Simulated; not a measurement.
# CaSiN: a trial structure relaxed, part 3 of 3

Aim: relax a trial structure of CaSiN and see where it ends.

DFT PBE, scalar-relativistic, plane waves, PAW. The steps go on from the part before.

**9. Relaxing again on a mesh for the new cell**

Contents of input.yaml:

```yaml
crystal:
  lattice:
    - [4.2800316074, 0.0, 0.0]
    - [0.0, 4.2800316074, 0.0]
    - [0.0, 0.0, 4.5797282724]
  atoms:
    - { symbol: Ca, position: [0.5, 0.5, 0.0] }
    - { symbol: Si, position: [0.0, 0.0, 0.0], spin: -0.47 }
    - { symbol: "N", position: [0.5, 0.5, 0.5], spin: 1.45 }
basis:
  ecutwfc: 420
kpoints:
  mp_grid: { grid: [12, 12, 10] }
hamiltonian:
  xc: pbe
scf:
  occupations: { method: gaussian, width: 0.1 }
output:
  forces: true
  stress: true
  eigenvalues: true
  populations: true
  write_density: true
  write_potential: true
  elf: true
  volumetric_format: npy
magnetization:
  spin_polarized: true
relax:
  adjacent_minimum: "off"
  f_tol: 0.01
  max_steps: 80
  cell: { stress_tol: 0.05 }
```

Started as:

```console
dft run input.yaml --threads 1 --pin off --max-ram 2560MiB --backend cpu --events-out ev --progress --plain --runs-dir out
```

The log of the run, cut to the lines that bear on the results:

```text
Warning: RAYON_NUM_THREADS=1 ignored (pool sized by the plan → 1); use --threads N
[...]
Pseudopotentials: kind: paw
Pseudopotential: Ca, paw, valence charge 10, recommended cutoff 420 eV (normal), Ca.paw
Pseudopotential: Si, paw, valence charge 4, recommended cutoff 420 eV (normal), Si.paw
Pseudopotential: N, paw, valence charge 5, recommended cutoff 420 eV (normal), N.paw
Functional definition: PBE
[...]
Crystal: 3 atoms, lattice volume = 83.895 Å³
[...]
  cell:  # Å, volume = 83.8945 Å³
    - [4.2800316074, 0.0, 0.0]
    - [0.0, 4.2800316074, 0.0]
    - [0.0, 0.0, 4.5797282724]
  atoms:
    - { symbol: Ca, position: [0.49999999999999994, 0.49999999999999994, 0.0] }
    - { symbol: Si, position: [0.0, 0.0, 0.0] }
    - { symbol: N, position: [0.49999999999999994, 0.49999999999999994, 0.49999999999999994] }
--- Löwdin populations: 3 sites ---
  site symbol       q [e]    m [muB]
     0     Ca      8.3921    -0.0025
     1     Si      4.5474    -0.8827
     2      N      5.7776     1.6955
  spilling = 0.014885 (of n_electrons = 19.000000)
```

Run time: 41 s. Hardware: 1 thread of Intel Xeon Platinum 8488C (Sapphire Rapids), shared host; peak memory 0.68 GiB.

Relaxation path:

```
step  E - E(step 1) (eV/cell)  largest force component (eV/Å)  pressure (GPa)  volume (Å³)
   1                   0.0000                          0.0000            0.00        83.89
   2                   0.0000                          0.0000            0.00        83.89
```

Step 1 is the start. Step 2 repeats the geometry before it on a plane-wave basis chosen anew for that cell, so its energy need not be comparable with the rows above.

|  | before | after | change |
| --- | --- | --- | --- |
| a (Å) | 4.280 | 4.280 | 0.0 % |
| b (Å) | 4.280 | 4.280 | 0.0 % |
| c (Å) | 4.580 | 4.580 | 0.0 % |
| volume (Å³/atom) | 27.96 | 27.96 | 0.0 % |
| shortest distance (Å) | 2.290 | 2.290 | 0.0 % |
| space group (0.01 Å) | P4/mmm | P4/mmm | same |

Forces and stress were held to the start's 16 operations: a distortion of lower symmetry was not tested.

Per atom:

```
atom  moment in the atom's sphere (μB)  Löwdin electrons
 Ca1                             -0.02              8.39
 Si2                             -0.43              4.55
  N3                              1.32              5.78
```

The Löwdin counts miss 0.28 of the 19 electrons, which the atomic orbitals do not span, so they are no charges.

Density in a lattice plane of the grid's cell (edges 4.28 and 4.58 Å, at 0.500 of the third edge), which holds Ca and N.

Ten even steps from '0' (0.01 e/Å³) to '9' (6.94 e/Å³):
```
0000000136898631000000
0000000023565320000000
0000000001222100000000
0000000000010000000000
0000000000000000000000
0000000000000000000000
0000000001111100000000
0000000012343210000000
0000000013454310000000
0000000023454320000000
0000000013454310000000
0000000012343210000000
0000000001111100000000
0000000000000000000000
0000000000000000000000
0000000000010000000000
0000000001222100000000
0000000023565320000000
0000000136898631000000
0000000147999741000000
```
Columns run along the first of these edges and rows up along the second, over one cell in 22 and 20 even steps from the bottom left corner. Atoms in the plane (fractional): Ca at (0.50, 0.00), N at (0.50, 0.50).

ELF in the same plane.

Ten even steps from ' ' (0.02) to '@' (0.91):
```
--::..      ==%%@@@@%%%%%%@@@@%%==      ..::
::::..      ::**%%@@@@@@@@@@%%**::      ..::
::....        ::++##%%%%%%##++::        ....
......          ..----==----..          ....
              ......::::::......            
          ..--==++**######**++==--..        
        ..--++##@@@@@@@@@@@@@@##++--..      
        ::==##%%@@@@@@@@@@@@@@%%##==::      
      ..::++##%%@@%%**==**%%@@%%##++::..    
      ..--++##%%%%##--..--##%%%%##++--..    
      ..::++##%%@@%%**==**%%@@%%##++::..    
        ::==##%%@@@@@@@@@@@@@@%%##==::      
        ..--++##@@@@@@@@@@@@@@##++--..      
          ..--==++**######**++==--..        
              ......::::::......            
......          ..----==----..          ....
::....        ::++##%%%%%%##++::        ....
::::..      ::**%%@@@@@@@@@@%%**::      ..::
--::..      ==%%@@@@%%%%%%@@@@%%==      ..::
--::..    ..++%%@@@@%%%%%%@@@@%%++..    ..::
```
Columns run along the first of these edges and rows up along the second, over one cell in 22 and 20 even steps from the bottom left corner. Atoms in the plane (fractional): Ca at (0.50, 0.00), N at (0.50, 0.50).

Both are smooth fields of the valence electrons: close to the nuclei they are not physical.

Spin density (up less down) in a lattice plane of the grid's cell (edges 4.28 and 4.58 Å, at 0.500 of the third edge), which holds Ca and N.

Ten even steps from '0' (-0.02 e/Å³) to '9' (1.18 e/Å³):
```
0000000000000000000000
0000000000000000000000
0000000000000000000000
0000000000000000000000
0000000000000000000000
0000000000000000000000
0000000001111100000000
0000000123333321000000
0000000137757731000000
0000001249979942100000
0000000137757731000000
0000000123333321000000
0000000001111100000000
0000000000000000000000
0000000000000000000000
0000000000000000000000
0000000000000000000000
0000000000000000000000
0000000000000000000000
0000000000000000000000
```
Columns run along the first of these edges and rows up along the second, over one cell in 22 and 20 even steps from the bottom left corner. Atoms in the plane (fractional): Ca at (0.50, 0.00), N at (0.50, 0.50).

Maxima of ELF outside the ion cores: 0.91 in the shell around N, 0.7 Å from N; 0.91 beside Si, off the lines to its neighbours, 1.0 Å from Si; 0.91 on the Si–Ca line, 1.0 Å from Si.

**10. Results**

The summary covers parts 1 to 3. Changes of volume or cell count from the first structure of part 1.

| quantity | value |
| --- | --- |
| symmetry at the end (tolerance 0.05 Å) | space group P4/mmm (No. 123) |
| conventional cell | a = 4.280 Å, b = 4.280 Å, c = 4.580 Å, α = 90.00°, β = 90.00°, γ = 90.00° |
| volume | 27.96 Å³/atom |
| energy over the elements (uncorrected; H, N, O, F and Cl as molecules) | +1.54 eV/atom |
| gap on the mesh | none (metal) |
| total moment | 0.77 μB/cell |

What this shows: The space group P4/mmm (No. 123) is kept, and the volume per atom grows by 46.8 % from the first guess. With a positive formation energy it can't be a ground state. No finished test with a distortion of lower symmetry is shown, so the end may be a saddle point. Other magnetic orders were not searched.
